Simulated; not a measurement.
# Tl2SiF6: a trial structure relaxed, part 4 of 4

Where does Tl2SiF6 go from the start given, K2TeCl6 type (I4/mmm, No. 139)?

DFT PBE, scalar-relativistic, plane waves, PAW. Earlier steps stand in the parts before.

## 5. Variant: occupations.method fermi_dirac, occupations.width 0.001, dr2_threshold 1.0e-06

Contents of input.yaml:

```yaml
crystal:
  lattice:
    - [0.0, 4.3297983242, 4.3297983242]
    - [4.3297983242, 0.0, 4.3297983242]
    - [4.3297983242, 4.3297983242, 0.0]
  atoms:
    - { symbol: Tl, position: [0.25, 0.25, 0.25] }
    - { symbol: Tl, position: [0.75, 0.75, 0.75] }
    - { symbol: Si, position: [0.0, 0.0, 0.0] }
    - { symbol: F, position: [0.1984991247, 0.1984991247, 0.8015008753] }
    - { symbol: F, position: [0.8015008753, 0.8015008753, 0.1984991247] }
    - { symbol: F, position: [0.1984991247, 0.8015008753, 0.1984991247] }
    - { symbol: F, position: [0.1984991247, 0.8015008753, 0.8015008753] }
    - { symbol: F, position: [0.8015008753, 0.1984991247, 0.8015008753] }
    - { symbol: F, position: [0.8015008753, 0.1984991247, 0.1984991247] }
basis:
  ecutwfc: 420
kpoints:
  mp_grid: { grid: [6, 6, 6] }
hamiltonian:
  xc: pbe
scf:
  occupations: { method: fermi_dirac, width: 0.001 }
  convergence: { dr2_threshold: 1.0e-06 }
output:
  forces: true
  eigenvalues: true
  stress: true
relax:
  adjacent_minimum: "off"
  f_tol: 0.01
  max_steps: 80
  cell: { stress_tol: 0.05 }
```

On the command line:

```console
dft run input.yaml --threads 1 --pin off --max-ram 2560MiB --backend cpu --events-out ev --progress --plain --runs-dir out
```

The program printed:

```text
Warning: scf.convergence.dr2_threshold = 1e-6 eV is looser than this run's default, which is 1e-7 eV or tighter. The error in the forces grows as the threshold's square root, so leave the key out unless less accurate forces are enough
Warning: relax.cell: scf.convergence.dr2_threshold = 1e-6 eV is looser than the 9e-10 eV advised for a relaxation that steers and ends on the stress (1e-10 eV for each atom of the cell: 9). What an SCF threshold leaves in a stress goes as its square root, and in the free energy as the threshold itself, and one threshold admits the most on a small cell: of the crystals measured, under no hybrid functional and no lock of the moments, on runs that ended without the residual-converged pass, on stresses that held no estimate of that error, the worst erred by over 100 MPa in a component at 1e-7 eV an atom and by under 5 at 1e-10. Set scf.convergence.dr2_threshold to 9e-10 eV or tighter. The threshold is an SCF's pass mark: one that does not reach it within its budget of iterations ends unconverged, or closes short of it on a stop that the run arms, and scf.convergence.dr2_threshold's page says what that costs each kind of run
Warning: RAYON_NUM_THREADS=1 ignored (pool sized by the plan → 1); use --threads N
Engine: dft, aarch64-unknown-linux-gnu
Pseudopotentials: kind: paw
Pseudopotential: Tl, paw, valence charge 13, recommended cutoff 420 eV (normal), Tl.paw
Pseudopotential: Si, paw, valence charge 4, recommended cutoff 420 eV (normal), Si.paw
Pseudopotential: F, paw, valence charge 7, recommended cutoff 420 eV (normal), F.paw
Functional definition: PBE
  parameter kappa = 0.804
  parameter beta = 0.06672455060314922
  exchange = pbe_x(kappa = kappa, mu = beta*pi^2/3)
  correlation = pbe_c(beta = beta)
Crystal: 9 atoms, lattice volume = 162.343 Å³
Basis set: ecut = 420 eV, 3143 PW (Γ), exchange–correlation on 90×90×90 points (8 copies of the dense FFT grid, shifted against one another)
Bands: 45, of which v1, the nominal top of the filled ones, is band 36 counted from 1 (35 counted from 0)
Symmetry: 48 space group operations
Space group: Fm-3m (ITA 225), of the structure as read, at distance tolerance 5.5e-5 Å
k-points: 16 of 216
Non-local potential: Tl, projectors of the file, l = 0: 2, l = 1: 2, l = 2: 2, l = 3: 1
Non-local potential: Si, projectors of the file, l = 0: 2, l = 1: 2, l = 2: 2
Non-local potential: F, projectors of the file, l = 0: 2, l = 1: 2, l = 2: 1
PAW form: soft (Blöchl's): semilocal exchange-correlation on the pseudo side does not see the compensation charge
PAW one-centre angular grid: Tl, 590 points (default); XC on 64 Gauss nodes
PAW one-centre angular grid: Si, 110 points (default); XC on 64 Gauss nodes
PAW one-centre angular grid: F, 110 points (default); XC on 64 Gauss nodes
Initial density: superposition of atomic densities (neutral atoms: chi_scale 0, normalization atom), corrected by the library's trained network
Initial wavefunctions: pseudopotential atomic-orbital guess
Functional: x = pbe(κ = 0.804, μ = 0.2195149727645171), c = pbe(β = 0.06672455060314922)
SCF iter   1: F=—  HF=-28381.515804 eV  |F-HF|=—  |Δ(HF+E_count)|=         —  Δρ=8.74e-4  dr2=8.83e-4  ethr=1.77e-3  ⟨swp⟩=6.4  Hψ=3051  notcnv=0
preconditioner: auto → Resta (q_TF=auto, 2.383 Å⁻¹)  ε∞=3.5  [insulator: Δε(μ)=4.990 eV  Ē_g=15.602 eV  σ=0.001 eV  W_gap=1.00  n_scr=26 (ndim 8)  ℏωp=24.7 eV  f_vac=0.170  D(μ)=0.00/eV (n_scr^D=0)  ε∞_Penn≈3.5]
SCF iter   2: F=—  HF=-28381.517316 eV  |F-HF|=—  |Δ(HF+E_count)|=   1.51e-3  Δρ=4.32e-4  dr2=2.05e-4  ethr=1.23e-6  ⟨swp⟩=3.4  Hψ=1838  notcnv=0  defer=33
SCF iter   3: F=—  HF=-28381.517606 eV  |F-HF|=—  |Δ(HF+E_count)|=   2.90e-4  Δρ=2.14e-4  dr2=5.88e-5  ethr=2.84e-7  ⟨swp⟩=2.0  Hψ=1118  notcnv=0  defer=33
SCF iter   4: F=—  HF=-28381.517671 eV  |F-HF|=—  |Δ(HF+E_count)|=   6.48e-5  Δρ=4.55e-5  dr2=5.69e-6  ethr=8.16e-8  ⟨swp⟩=2.6  Hψ=1130  notcnv=0  defer=33
iter 5 did not close the SCF: its close was put off for the readings that it lacked (scf_convergence_deferred on its scf_iter line)
SCF iter   5: F=-28381.517669 eV  HF=-28381.517670 eV  |F-HF|=2.19e-7  |Δ(HF+E_count)|=   1.16e-6  Δρ=1.82e-5  dr2=5.30e-7  ethr=7.90e-9  ⟨swp⟩=2.4  Hψ=1119  notcnv=0  defer=33
SCF iter   6: F=-28381.517669 eV  HF=-28381.517669 eV  |F-HF|=2.87e-8  |Δ(HF+E_count)|=   8.12e-8  Δρ=3.41e-6  dr2=2.58e-8  ethr=7.36e-10  ⟨swp⟩=8.0  Hψ=2972  notcnv=0
SCF 1 converged in 6 iterations: F = -28381.517669 eV  dr2 = 2.58e-8
relax step   1: F+E_penalty+E_count = -28381.51766946 eV  Δ(F+E_penalty+E_count) = +0.000e0 eV  max|allowed force component| = 2.333e-2 eV/Å  Δτ_max = 0.0000 Å  P = +0.260 GPa  Ω = 162.343 Å³  (6 SCF iters, accepted)
Crystal: 9 atoms, lattice volume = 164.056 Å³
Initial density: handed on by an earlier stage of this run
Initial wavefunctions: those handed on with the density
iter 1 solved again at ethr=2.49e-6 eV; its pass at ethr=3.10e-3 eV (dr2=1.79e-3 eV) is discarded
SCF iter   1: F=—  HF=-28381.514169 eV  |F-HF|=—  |Δ(HF+E_count)|=         —  Δρ=1.24e-3  dr2=1.79e-3  ethr=2.49e-6  ⟨swp⟩=3.4  Hψ=3339  notcnv=0
preconditioner: auto → Resta (q_TF=auto, 2.378 Å⁻¹)  ε∞=3.5  [insulator: Δε(μ)=5.015 eV  Ē_g=15.565 eV  σ=0.001 eV  W_gap=1.00  n_scr=26 (ndim 8)  ℏωp=24.6 eV  f_vac=0.176  D(μ)=0.00/eV (n_scr^D=0)  ε∞_Penn≈3.5]
SCF iter   2: F=—  HF=-28381.513648 eV  |F-HF|=—  |Δ(HF+E_count)|=   5.21e-4  Δρ=5.99e-4  dr2=4.33e-4  ethr=2.49e-6  ⟨swp⟩=3.0  Hψ=1234  notcnv=0
SCF iter   3: F=—  HF=-28381.513554 eV  |F-HF|=—  |Δ(HF+E_count)|=   9.40e-5  Δρ=2.14e-4  dr2=9.82e-5  ethr=6.01e-7  ⟨swp⟩=4.0  Hψ=1410  notcnv=0
SCF iter   4: F=—  HF=-28381.513513 eV  |F-HF|=—  |Δ(HF+E_count)|=   4.11e-5  Δρ=6.25e-5  dr2=5.53e-6  ethr=1.36e-7  ⟨swp⟩=3.9  Hψ=1316  notcnv=0
SCF iter   5: F=-28381.513512 eV  HF=-28381.513512 eV  |F-HF|=2.78e-7  |Δ(HF+E_count)|=   5.93e-7  Δρ=1.72e-5  dr2=5.48e-7  ethr=1.39e-9  ⟨swp⟩=6.2  Hψ=2929  notcnv=0
SCF 2 converged in 5 iterations: F = -28381.513512 eV  dr2 = 5.48e-7
relax step   2: F+E_penalty+E_count = -28381.51351214 eV  Δ(F+E_penalty+E_count) = +4.157e-3 eV  max|allowed force component| = 2.172e-2 eV/Å  Δτ_max = 0.0056 Å  P = -0.009 GPa  Ω = 164.056 Å³  energy of the carried Pulay correction = -4.733e-3 eV  (5 SCF iters, accepted)
Crystal: 9 atoms, lattice volume = 163.549 Å³
iter 1 solved again at ethr=2.51e-7 eV; its pass at ethr=3.10e-3 eV (dr2=1.81e-4 eV) is discarded
SCF iter   1: F=—  HF=-28381.515190 eV  |F-HF|=—  |Δ(HF+E_count)|=         —  Δρ=4.57e-4  dr2=1.91e-4  ethr=2.51e-7  ⟨swp⟩=4.8  Hψ=3099  notcnv=0
preconditioner: auto → Resta (q_TF=auto, 2.380 Å⁻¹)  ε∞=3.5  [insulator: Δε(μ)=4.997 eV  Ē_g=15.567 eV  σ=0.001 eV  W_gap=1.00  n_scr=26 (ndim 8)  ℏωp=24.6 eV  f_vac=0.172  D(μ)=0.00/eV (n_scr^D=0)  ε∞_Penn≈3.5]
SCF iter   2: F=—  HF=-28381.515088 eV  |F-HF|=—  |Δ(HF+E_count)|=   1.02e-4  Δρ=2.14e-4  dr2=4.05e-5  ethr=2.51e-7  ⟨swp⟩=2.7  Hψ=1182  notcnv=0
SCF iter   3: F=—  HF=-28381.515076 eV  |F-HF|=—  |Δ(HF+E_count)|=   1.20e-5  Δρ=7.72e-5  dr2=9.41e-6  ethr=5.62e-8  ⟨swp⟩=3.4  Hψ=1302  notcnv=0
SCF iter   4: F=-28381.515072 eV  HF=-28381.515072 eV  |F-HF|=9.85e-8  |Δ(HF+E_count)|=   3.89e-6  Δρ=1.87e-5  dr2=4.88e-7  ethr=1.39e-9  ⟨swp⟩=2.7  Hψ=2753  notcnv=0
SCF 3 converged in 4 iterations: F = -28381.515072 eV  dr2 = 4.88e-7
relax step   3: F+E_penalty+E_count = -28381.51507207 eV  Δ(F+E_penalty+E_count) = -1.560e-3 eV  max|allowed force component| = 1.148e-2 eV/Å  Δτ_max = 0.0021 Å  P = +0.035 GPa  Ω = 163.549 Å³  energy of the carried Pulay correction = -3.339e-3 eV  (4 SCF iters, accepted)
Crystal: 9 atoms, lattice volume = 163.539 Å³
iter 1 solved again at ethr=1.38e-8 eV; its pass at ethr=3.10e-3 eV (dr2=9.94e-6 eV) is discarded
SCF iter   1: F=—  HF=-28381.515163 eV  |F-HF|=—  |Δ(HF+E_count)|=         —  Δρ=1.43e-4  dr2=1.02e-5  ethr=1.38e-8  ⟨swp⟩=4.4  Hψ=2487  notcnv=0
preconditioner: auto → Resta (q_TF=auto, 2.380 Å⁻¹)  ε∞=3.5  [insulator: Δε(μ)=5.000 eV  Ē_g=15.567 eV  σ=0.001 eV  W_gap=1.00  n_scr=26 (ndim 8)  ℏωp=24.6 eV  f_vac=0.172  D(μ)=0.00/eV (n_scr^D=0)  ε∞_Penn≈3.5]
SCF iter   2: F=—  HF=-28381.515111 eV  |F-HF|=—  |Δ(HF+E_count)|=   5.26e-5  Δρ=6.16e-5  dr2=1.55e-6  ethr=1.38e-8  ⟨swp⟩=2.6  Hψ=1234  notcnv=0
SCF iter   3: F=-28381.515111 eV  HF=-28381.515111 eV  |F-HF|=1.67e-7  |Δ(HF+E_count)|=   7.46e-8  Δρ=2.80e-5  dr2=4.75e-7  ethr=1.39e-9  ⟨swp⟩=5.3  Hψ=2365  notcnv=0
SCF 4 converged in 3 iterations: F = -28381.515111 eV  dr2 = 4.75e-7
relax step   4: F+E_penalty+E_count = -28381.51511070 eV  Δ(F+E_penalty+E_count) = -3.863e-5 eV  max|allowed force component| = 5.698e-3 eV/Å  Δτ_max = 0.0007 Å  P = -0.017 GPa  Ω = 163.539 Å³  energy of the carried Pulay correction = -3.312e-3 eV  (3 SCF iters, accepted)
Initial wavefunctions: pseudopotential atomic-orbital guess (no wavefunctions were taken with the density)
iter 1 solved again at ethr=1.08e-7 eV; its pass at ethr=3.10e-3 eV (dr2=7.81e-5 eV) is discarded
SCF iter   1: F=—  HF=-28381.518764 eV  |F-HF|=—  |Δ(HF+E_count)|=         —  Δρ=7.22e-5  dr2=1.50e-6  ethr=1.08e-7  ⟨swp⟩=6.2  Hψ=5409  notcnv=0
preconditioner: auto → Resta (q_TF=auto, 2.380 Å⁻¹)  ε∞=3.5  [insulator: Δε(μ)=5.001 eV  Ē_g=15.568 eV  σ=0.001 eV  W_gap=1.00  n_scr=26 (ndim 8)  ℏωp=24.6 eV  f_vac=0.172  D(μ)=0.00/eV (n_scr^D=0)  ε∞_Penn≈3.5]
SCF iter   2: F=-28381.518730 eV  HF=-28381.518726 eV  |F-HF|=3.94e-6  |Δ(HF+E_count)|=   3.82e-5  Δρ=3.16e-5  dr2=4.69e-7  ethr=1.39e-9  ⟨swp⟩=2.1  Hψ=2777  notcnv=0
SCF 5 converged in 2 iterations: F = -28381.518730 eV  dr2 = 4.69e-7
relax step   5: F+E_penalty+E_count = -28381.51873024 eV  Δ(F+E_penalty+E_count) = -3.620e-3 eV  max|allowed force component| = 5.084e-3 eV/Å  Δτ_max = 0.0000 Å  P = +0.029 GPa  Ω = 163.539 Å³  stress off target by 2.87e-2 GPa  SCF on the basis re-selected at this cell (its energy is not comparable with the rows above)  (2 SCF iters)
basis re-selected at this cell: Δ(F+E_penalty+E_count) = -3.620e-3 eV, ΔP = +0.046 GPa vs the last step (what re-selecting the basis moved, of the pressure what is left beyond the Pulay correction that the steps carried, after the strain that the cell walked since its last selection, with what the two solves' SCF thresholds leave and, on support functions, any second-order correction that the steps lacked; it is no measure of the basis error at this ecutwfc). This SCF's stress stands 2.87e-2 GPa from its target on what of the cell is left free (relax.cell.stress_tol is 5.00e-2 GPa) and its largest allowed force component is 5.08e-3 eV/Å (relax.f_tol is 1.00e-2 eV/Å): within both
SCF converged after 2 iterations
Free energy (F): -28381.518730 eV
Harris-Foulkes:  -28381.518726 eV  (|F-HF|=3.94e-6)
Internal energy: -28381.518730 eV  (E = F + TS)
E sigma→0 (E₀):  -28381.518730 eV
Fermi energy:    4.135669 eV
--- Per-component energies (eV) ---
  E_band       = -392.558186
  E_kinetic    = 1951.859817
  E_local      = -6537.518716  (includes V_loc(G=0)·N_el)
  E_nonlocal   = 1097.275324
  E_hartree    = 2489.658743
  E_xc         = -998.160987
  E_vxc        = -947.344427  (∫ρ·V_xc dr)
  E_paw        = -22039.153864  (= ΣΔE_a)
  E_vpaw       = -936.174296  (= ΣTr[D̂ρ^β])
  E_aug_tail   = 0.012342  (compensation charges beyond the density's cutoff)
  E_ewald      = -4345.491389
  E_smearing   = -0.000000  (= −TS)
  E_closure    = 0.000000  (closes the sum)
  Σ components = -28381.518730   (vs F -28381.518730, Δ=0.00e0)
--- Forces (eV/Å), atoms counted from 1 ---
  atom   1  Tl     0.00000000     0.00000000     0.00000000
  atom   2  Tl    -0.00000000    -0.00000000    -0.00000000
  atom   3  Si     0.00000000    -0.00000000     0.00000000
  atom   4  F      0.00000000     0.00000000    -0.00508450
  atom   5  F     -0.00000000     0.00000000     0.00508450
  atom   6  F      0.00000000    -0.00508450     0.00000000
  atom   7  F      0.00508450     0.00000000    -0.00000000
  atom   8  F     -0.00000000     0.00508450    -0.00000000
  atom   9  F     -0.00508450    -0.00000000     0.00000000
  max |Σ_I F_I| component: 5.20e-18 eV/Å
--- Stress (GPa, compression-positive) ---
        0.028664       0.000000       0.000000
        0.000000       0.028664       0.000000
        0.000000       0.000000       0.028664
  P = ⅓ Tr σ = 0.0287 GPa (0.287 kbar)
--- Band table (eV; the first three rows and the last of 16) ---
  k-point 0: bands = ["-20.6185", "-19.4461", "-19.4461", "-19.4461", "-18.9581", "-18.9581", "-6.3807", "-6.3807", "-6.3364", "-6.3364", "-6.3364", "-6.3167", "-6.3167", "-6.3167", "-6.2895", "-6.2895", "-4.8881", "-2.7344", "-2.7344", "-2.7344", "-1.7651", "-1.7651", "-1.7651", "-0.7364", "-0.7364", "-0.5002", "0.0660", "0.0660", "0.0660", "0.1050", "0.1050", "0.1050", "0.4271", "0.9023", "0.9023", "0.9023", "8.3666", "8.3666", "8.3666", "9.9068", "9.9068", "9.9068", "10.5881", "13.5280", "13.5280"]
  k-point 1: bands = ["-20.6151", "-19.4502", "-19.4450", "-19.4450", "-18.9594", "-18.9594", "-6.3768", "-6.3768", "-6.3409", "-6.3387", "-6.3387", "-6.3214", "-6.3214", "-6.3206", "-6.2977", "-6.2977", "-4.8573", "-2.7419", "-2.7067", "-2.7067", "-1.8666", "-1.7205", "-1.7205", "-0.8371", "-0.7574", "-0.7574", "0.0333", "0.0333", "0.1046", "0.1046", "0.1144", "0.4194", "0.6516", "0.8860", "0.8860", "0.8909", "8.2167", "8.3896", "8.3896", "9.2565", "9.6592", "9.6592", "11.2152", "13.0900", "13.7021"]
  k-point 2: bands = ["-20.6081", "-19.4583", "-19.4428", "-19.4428", "-18.9618", "-18.9618", "-6.3659", "-6.3659", "-6.3477", "-6.3445", "-6.3445", "-6.3306", "-6.3296", "-6.3296", "-6.3168", "-6.3168", "-4.7932", "-2.7544", "-2.6482", "-2.6482", "-2.0398", "-1.6262", "-1.6262", "-1.1910", "-0.7970", "-0.7970", "-0.0679", "-0.0679", "0.1324", "0.1324", "0.1345", "0.6965", "0.8538", "0.8538", "0.8682", "1.2038", "7.9614", "8.4687", "8.4924", "8.4924", "9.1796", "9.1796", "11.9053", "12.7931", "14.4160"]
  k-point 15: bands = ["-20.6000", "-19.4513", "-19.4490", "-19.4480", "-18.9707", "-18.9585", "-6.3896", "-6.3762", "-6.3588", "-6.3559", "-6.3553", "-6.3470", "-6.3355", "-6.3208", "-6.3184", "-6.3049", "-4.7151", "-2.6665", "-2.6472", "-2.6334", "-2.1620", "-1.8766", "-1.4160", "-0.9490", "-0.9141", "-0.7858", "-0.4063", "-0.1157", "0.0726", "0.0726", "0.0758", "0.7734", "0.8119", "0.8818", "1.3396", "1.5563", "6.8560", "7.4280", "8.1354", "9.1970", "9.7125", "10.0580", "12.2287", "12.5710", "14.7898"]
--- Relaxed structure (4 steps of the walk, 4 accepted, 1 SCFs on fresh bases) ---
  F+E_penalty+E_count = -28381.51873024 eV   max|allowed force component| = 5.084e-3 eV/Å   (the final SCF, on the basis selected at the relaxed cell)
  cell:  # Å, volume = 163.5395 Å³
    - [-1.820202218034918e-34, 4.3404111830238765, 4.3404111830238765]
    - [4.3404111830238765, -1.3743572010265748e-34, 4.3404111830238765]
    - [4.3404111830238765, 4.3404111830238765, -3.8215290246716924e-35]
  atoms:
    - { symbol: Tl, position: [0.25, 0.25, 0.25] }
    - { symbol: Tl, position: [0.75, 0.75, 0.75] }
    - { symbol: Si, position: [3.3387303250768244e-20, -5.564550541794712e-20, 1.1129101083589518e-20] }
    - { symbol: F, position: [0.19817234934354477, 0.19817234934354477, 0.8018276506564552] }
    - { symbol: F, position: [0.8018276506564552, 0.8018276506564552, 0.19817234934354477] }
    - { symbol: F, position: [0.19817234934354477, 0.8018276506564552, 0.19817234934354477] }
    - { symbol: F, position: [0.19817234934354477, 0.8018276506564552, 0.8018276506564552] }
    - { symbol: F, position: [0.8018276506564552, 0.19817234934354477, 0.8018276506564552] }
    - { symbol: F, position: [0.8018276506564552, 0.19817234934354477, 0.19817234934354477] }
```

It took 35 s on 1 thread of Arm Neoverse V1, shared host; peak memory 0.45 GiB.

```
    run     ending       energy change  pressure (GPa)  gap (eV)  force (eV/Å)  cycles  time
 step 4  converged                   0             0.0      5.00          0.00       -  37 s
variant  converged  0.0 meV/atom (σ→0)             0.0      5.00          0.01      20  35 s
```

Changing the smearing and convergence setting leaves the energy as it was (0.0 meV/atom).

## 6. Results

This closing draws on all 4 parts. Changes of volume or cell count from the first structure of part 1.

Formation energies count from the elements, computed with the same settings in runs not shown here.

```
                          quantity                                                                      value
               cell (conventional)  a = 8.681 Å, b = 8.681 Å, c = 8.681 Å, α = 90.00°, β = 90.00°, γ = 90.00°
                       space group                                                            Fm-3m (No. 225)
                            volume                                                              18.17 Å³/atom
                   gap on the mesh                                                                    5.00 eV
formation energy from the elements                                                             -2.649 eV/atom
```

The structure ended in another space group than at the start: I4/mmm to Fm-3m. With -2.65 eV/atom it lies under the elements, which doesn't yet make it stable against other compounds of them. Spin-orbit coupling is left out, which matters for the bands of Tl.

These are semilocal Kohn-Sham gaps, which aren't the measured quantity. Such gaps usually fall short of the measured ones; spin-orbit coupling, left out here, narrows gaps with Tl, so the two errors partly cancel.
